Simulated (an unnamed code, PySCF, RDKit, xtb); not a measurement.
# Isomers of C6H7F3, a sample narrowed down, part 3 of 3

Which of a sample of isomers of C6H7F3 is the most stable in the gas at 298.15 K, and what are its properties? The sample is small against all isomers, and the most stable one of this formula need not be in it.

xtb, the unnamed code and PySCF; isolated molecules.

## 15. NMR shieldings (GIAO PBE0/pcSseg-1)

An in-house driver calls PySCF's response routines at GIAO PBE0/pcSseg-1; it has no typed input.

The log of the run:

```text
coarse grid: 14120 points
cycle   1  E = -531.5276570886  dE =  1.406e+00  |g| = 8.850e-01  |ddm| = 3.651e+00
cycle   2  E = -531.4100104775  dE =  1.176e-01  |g| = 1.274e+00  |ddm| = 1.199e+00
cycle   3  E = -531.6656606093  dE = -2.557e-01  |g| = 7.209e-02  |ddm| = 7.321e-01
cycle   4  E = -531.6664148556  dE = -7.542e-04  |g| = 4.490e-02  |ddm| = 1.048e-01
cycle   5  E = -531.6668498088  dE = -4.350e-04  |g| = 1.341e-02  |ddm| = 4.703e-02
cycle   6  E = -531.6668886820  dE = -3.887e-05  |g| = 4.149e-03  |ddm| = 1.268e-02
cycle   7  E = -531.6668929271  dE = -4.245e-06  |g| = 3.235e-04  |ddm| = 3.340e-03
final grid: 139664 points
cycle   8  E = -531.7411101923  dE = -5.066e-05  |g| = 8.100e-03  |ddm| = 3.373e-02
cycle   9  E = -531.7411011534  dE =  9.039e-06  |g| = 1.074e-02  |ddm| = 1.583e-02
cycle  10  E = -531.7411252510  dE = -2.410e-05  |g| = 1.362e-03  |ddm| = 8.887e-03
cycle  11  E = -531.7411256526  dE = -4.016e-07  |g| = 3.668e-04  |ddm| = 1.240e-03
cycle  12  E = -531.7411256836  dE = -3.097e-08  |g| = 1.362e-04  |ddm| = 3.462e-04
cycle  13  E = -531.7411256870  dE = -3.467e-09  |g| = 2.439e-05  |ddm| = 1.056e-04
cycle  14  E = -531.7411256871  dE = -1.145e-10  |g| = 5.897e-06  |ddm| = 2.619e-05
converged SCF energy = -531.7411256871

GIAO shielding tensors (ppm)
atom      isotropic    diamagn.    paramagn.     s11        s22        s33       span
  0 C       66.219     253.837    -187.618    -46.454     83.588    161.521    207.975
  1 C       33.620     262.136    -228.516    -77.284     38.061    140.083    217.367
  2 C      154.018     246.310     -92.293    141.972    150.418    169.663     27.691
  3 C      165.713     249.295     -83.582    154.628    163.794    178.716     24.088
  4 C      137.445     254.620    -117.176    121.135    136.793    154.406     33.271
  5 C       53.562     246.492    -192.929     50.572     53.377     56.738      6.167
  6 F      260.369     470.366    -209.997    179.105    258.109    343.892    164.787
  7 F      271.269     476.148    -204.879    192.484    277.664    343.660    151.176
  8 F      261.340     472.471    -211.132    176.822    264.339    342.858    166.036
  9 H       25.874      30.517      -4.644     22.761     24.990     29.870      7.109
 10 H       25.629      29.665      -4.036     22.430     23.971     30.485      8.054
 11 H       28.584      29.872      -1.288     25.316     26.531     33.905      8.589
 12 H       28.728      30.275      -1.547     25.253     26.374     34.557      9.304
 13 H       29.188      30.527      -1.339     25.976     28.777     32.810      6.833
 14 H       29.348      29.882      -0.534     25.542     26.814     35.688     10.146
 15 H       27.983      30.710      -2.727     25.197     27.856     30.895      5.698
```

Isotropic shieldings (absolute, not shifts):

```
atoms  shielding (ppm)
   C1             66.2
   C2             33.6
   C3            154.0
   C4            165.7
   C5            137.4
   C6             53.6
   F7            260.4
   F8            271.3
   F9            261.3
  H10            25.87
  H11            25.63
  H12            28.58
  H13            28.73
  H14            29.19
  H15            29.35
  H16            27.98
```

## 16. The cation at the same geometry (PBE0/def2-SVPD)

input.yaml

```yaml
crystal:
  periodic: [false, false, false]
  atoms:
    - {symbol: C, position_ang: [0.633353, -1.526035, -1.428589]}
    - {symbol: C, position_ang: [0.116114, -0.520019, -0.732068]}
    - {symbol: C, position_ang: [0.592488, 0.342825, 0.414094]}
    - {symbol: C, position_ang: [-0.882065, 0.734257, 0.674801]}
    - {symbol: C, position_ang: [-1.264526, 0.107141, -0.686232]}
    - {symbol: C, position_ang: [-2.457128, -0.808554, -0.723040]}
    - {symbol: F, position_ang: [-3.594499, -0.126646, -0.543126]}
    - {symbol: F, position_ang: [-2.403026, -1.745630, 0.227580]}
    - {symbol: F, position_ang: [-2.548582, -1.438271, -1.901097]}
    - {symbol: H, position_ang: [1.657234, -1.866029, -1.250619]}
    - {symbol: H, position_ang: [0.046283, -2.046936, -2.188884]}
    - {symbol: H, position_ang: [1.205042, 1.193930, 0.073099]}
    - {symbol: H, position_ang: [1.131339, -0.166120, 1.227627]}
    - {symbol: H, position_ang: [-1.319048, 0.174899, 1.513633]}
    - {symbol: H, position_ang: [-1.107265, 1.801571, 0.799118]}
    - {symbol: H, position_ang: [-1.410424, 0.860703, -1.477513]}
basis:
  gaussian: {orbitals: def2-SVPD}
total_charge: 1
magnetization: {spin_polarized: true, initial_magnetization: 1}
hamiltonian: {xc: pbe0}
```

Started as:

```
$ dft run input.yaml --threads 4 --pin off --max-ram 7830MiB --events-out events.jsonl --progress --plain --runs-dir runs
```

The log of the run, cut to the lines that bear on the results:

```text
Warning: RAYON_NUM_THREADS=4 ignored (pool sized by the plan → 4); use --threads N
[... 2 set-up lines as earlier in the session ...]
[...]
2017 factors; their error is unknown
[...]
mean field -14451.23612518 eV, -531.0731322007 hartree, gradient 5.6e-5 eV, S^2 0.752839; 0 other end points of the search recorded, 0 dependent functions left out
reference -14451.23616629 eV, -531.0731337113 hartree; 35, 34 occupied and 210, 211 virtual orbitals, 2017 factors
Total energy: -14451.23616629 eV, -531.0731337113 hartree
```

Wall time 9 s (4 threads of Arm Neoverse V2, shared host); peak memory 1.1 GiB.

Difference from the parent: 9.63 eV.

## 17. The anion at the same geometry (PBE0/def2-SVPD)

Changes to input.yaml since step 16:

```diff
@@ -20,5 +20,11 @@
 basis:
-  gaussian: {orbitals: def2-SVPD}
-total_charge: 1
-magnetization: {spin_polarized: true, initial_magnetization: 1}
-hamiltonian: {xc: pbe0}
+  gaussian:
+    orbitals: def2-SVPD
+total_charge: -1
+scf:
+  lower_state_search: "off"
+hamiltonian:
+  xc: pbe0
+magnetization:
+  spin_polarized: true
+  initial_magnetization: 1
```

Started as:

```
$ dft run input.yaml --threads 4 --pin off --max-ram 7830MiB --events-out events.jsonl --progress --plain --runs-dir runs
```

The log of the run, cut to the lines that bear on the results:

```text
Warning: RAYON_NUM_THREADS=4 ignored (pool sized by the plan → 4); use --threads N
[... 2 set-up lines as earlier in the session ...]
[...]
2017 factors; their error is unknown
[...]
mean field -14459.53879968 eV, -531.3782498607 hartree, gradient 5.1e-6 eV, S^2 0.752665; 0 other end points of the search recorded, 0 dependent functions left out
reference -14459.53884497 eV, -531.3782515254 hartree; 36, 35 occupied and 209, 210 virtual orbitals, 2017 factors
Total energy: -14459.53884497 eV, -531.3782515254 hartree
Checks for a lower state left out: stability, starts, cluster_reference, orbital_swaps, neighbouring_geometries, increment
```

Run time: 7.8 s. Hardware: 4 threads of Arm Neoverse V2, shared host; peak memory 1 GiB.

Parent less the species with the added electron: -1.33 eV. The extra electron isn't bound at this geometry, so the number measures the basis, not the molecule.

## 18. The triplet at the same geometry (PBE0/def2-SVPD)

input.yaml

```yaml
basis:
  gaussian:
    orbitals: def2-SVPD
crystal:
  periodic: [false, false, false]
  atoms:
    - symbol: C
      position_ang: [0.633353, -1.526035, -1.428589]
    - symbol: C
      position_ang: [0.116114, -0.520019, -0.732068]
    - symbol: C
      position_ang: [0.592488, 0.342825, 0.414094]
    - symbol: C
      position_ang: [-0.882065, 0.734257, 0.674801]
    - symbol: C
      position_ang: [-1.264526, 0.107141, -0.686232]
    - symbol: C
      position_ang: [-2.457128, -0.808554, -0.723040]
    - symbol: F
      position_ang: [-3.594499, -0.126646, -0.543126]
    - symbol: F
      position_ang: [-2.403026, -1.745630, 0.227580]
    - symbol: F
      position_ang: [-2.548582, -1.438271, -1.901097]
    - symbol: H
      position_ang: [1.657234, -1.866029, -1.250619]
    - symbol: H
      position_ang: [0.046283, -2.046936, -2.188884]
    - symbol: H
      position_ang: [1.205042, 1.193930, 0.073099]
    - symbol: H
      position_ang: [1.131339, -0.166120, 1.227627]
    - symbol: H
      position_ang: [-1.319048, 0.174899, 1.513633]
    - symbol: H
      position_ang: [-1.107265, 1.801571, 0.799118]
    - symbol: H
      position_ang: [-1.410424, 0.860703, -1.477513]
hamiltonian:
  xc: pbe0
magnetization:
  spin_polarized: true
  initial_magnetization: 2
```

Started as:

```
$ dft run input.yaml --threads 4 --pin off --max-ram 7830MiB --events-out events.jsonl --progress --plain --runs-dir runs
```

The log of the run, cut to the lines that bear on the results:

```text
Warning: RAYON_NUM_THREADS=4 ignored (pool sized by the plan → 4); use --threads N
[... 2 set-up lines as earlier in the session ...]
[...]
2017 factors; their error is unknown
[...]
mean field -14456.77741257 eV, -531.2767707564 hartree, gradient 2.2e-5 eV, S^2 2.008805; 0 other end points of the search recorded, 0 dependent functions left out
reference -14456.77745516 eV, -531.2767723213 hartree; 36, 34 occupied and 209, 211 virtual orbitals, 2017 factors
Total energy: -14456.77745516 eV, -531.2767723213 hartree
```

Run time: 9 s. Hardware: 4 threads of Arm Neoverse V2, shared host; peak memory 1.1 GiB.

It lies 4.09 eV above the singlet.

## 19. Summary of results

The summary covers parts 1 to 3.

| quantity | value |
| --- | --- |
| lowest structure found | C=C1CC[C@@H]1C(F)(F)F, singlet |
| next finalist | FCC1=C[C@@H](F)[C@@H](F)C1, singlet, 0.2 kcal/mol higher in G |
| share at equilibrium, among the finalists | 54.6 % |
| funnel | 27 starts, 24 minima at GFN2-xTB, 19 screening runs, 6 relaxed, 5 ranked |
| dipole moment (PBE0/def2-SVPD) | 2.53 D |
| HOMO energy (PBE0/def2-SVPD) | -7.58 eV |
| LUMO energy (PBE0/def2-SVPD) | -0.33 eV |
| HOMO–LUMO gap (PBE0/def2-SVPD) | 7.25 eV |
| lowest excitation (TD-PBE0/def2-SVPD) | 6.77 eV (f = 0.267) |
| lowest triplet excitation, same level, Tamm-Dancoff | 4.14 eV |
| vertical ionisation energy | 9.63 eV |
| vertical electron affinity | -1.33 eV (unbound: the value depends on the basis) |
| vertical triplet less singlet | +4.09 eV |

What this shows: The lowest structure found is `C=C1CC[C@@H]1C(F)(F)F`. Its margin of 0.2 kcal/mol is inside the likely error of CCSD(T)/def2-SVP + MP2/def2-TZVPP - MP2/def2-SVP with harmonic terms (about 1.5 kcal/mol), so the order of the first two is not settled. The thermal terms turn the order: in electronic energy alone `FCC1=C[C@@H](F)[C@@H](F)C1` is lowest. They come from GFN2-xTB, so the order rests on a rough term. With modes this soft, harmonic terms can't settle so small a difference. r2SCAN-D4/def2-SVP, PBE0-D3(BJ)/def2-SVP, HF/def2-SVP and MP2/def2-SVP already put its bonding pattern lowest among the structures in one piece; GFN2-xTB and HF/STO-3G favour the singlet F[C@@H]1C[C@H](F)[C@@]2(F)C[C@@H]12. 8 minima inside the window were never screened. Lowest found is not proven lowest: the search is finite, and each finalist counts with one conformer. Only 12 drawn patterns were tried, so whole families of isomers are missing, and the result ranks this sample alone. The lowest isomer need not be the one that is made and kept in a bottle, which depends on barriers.
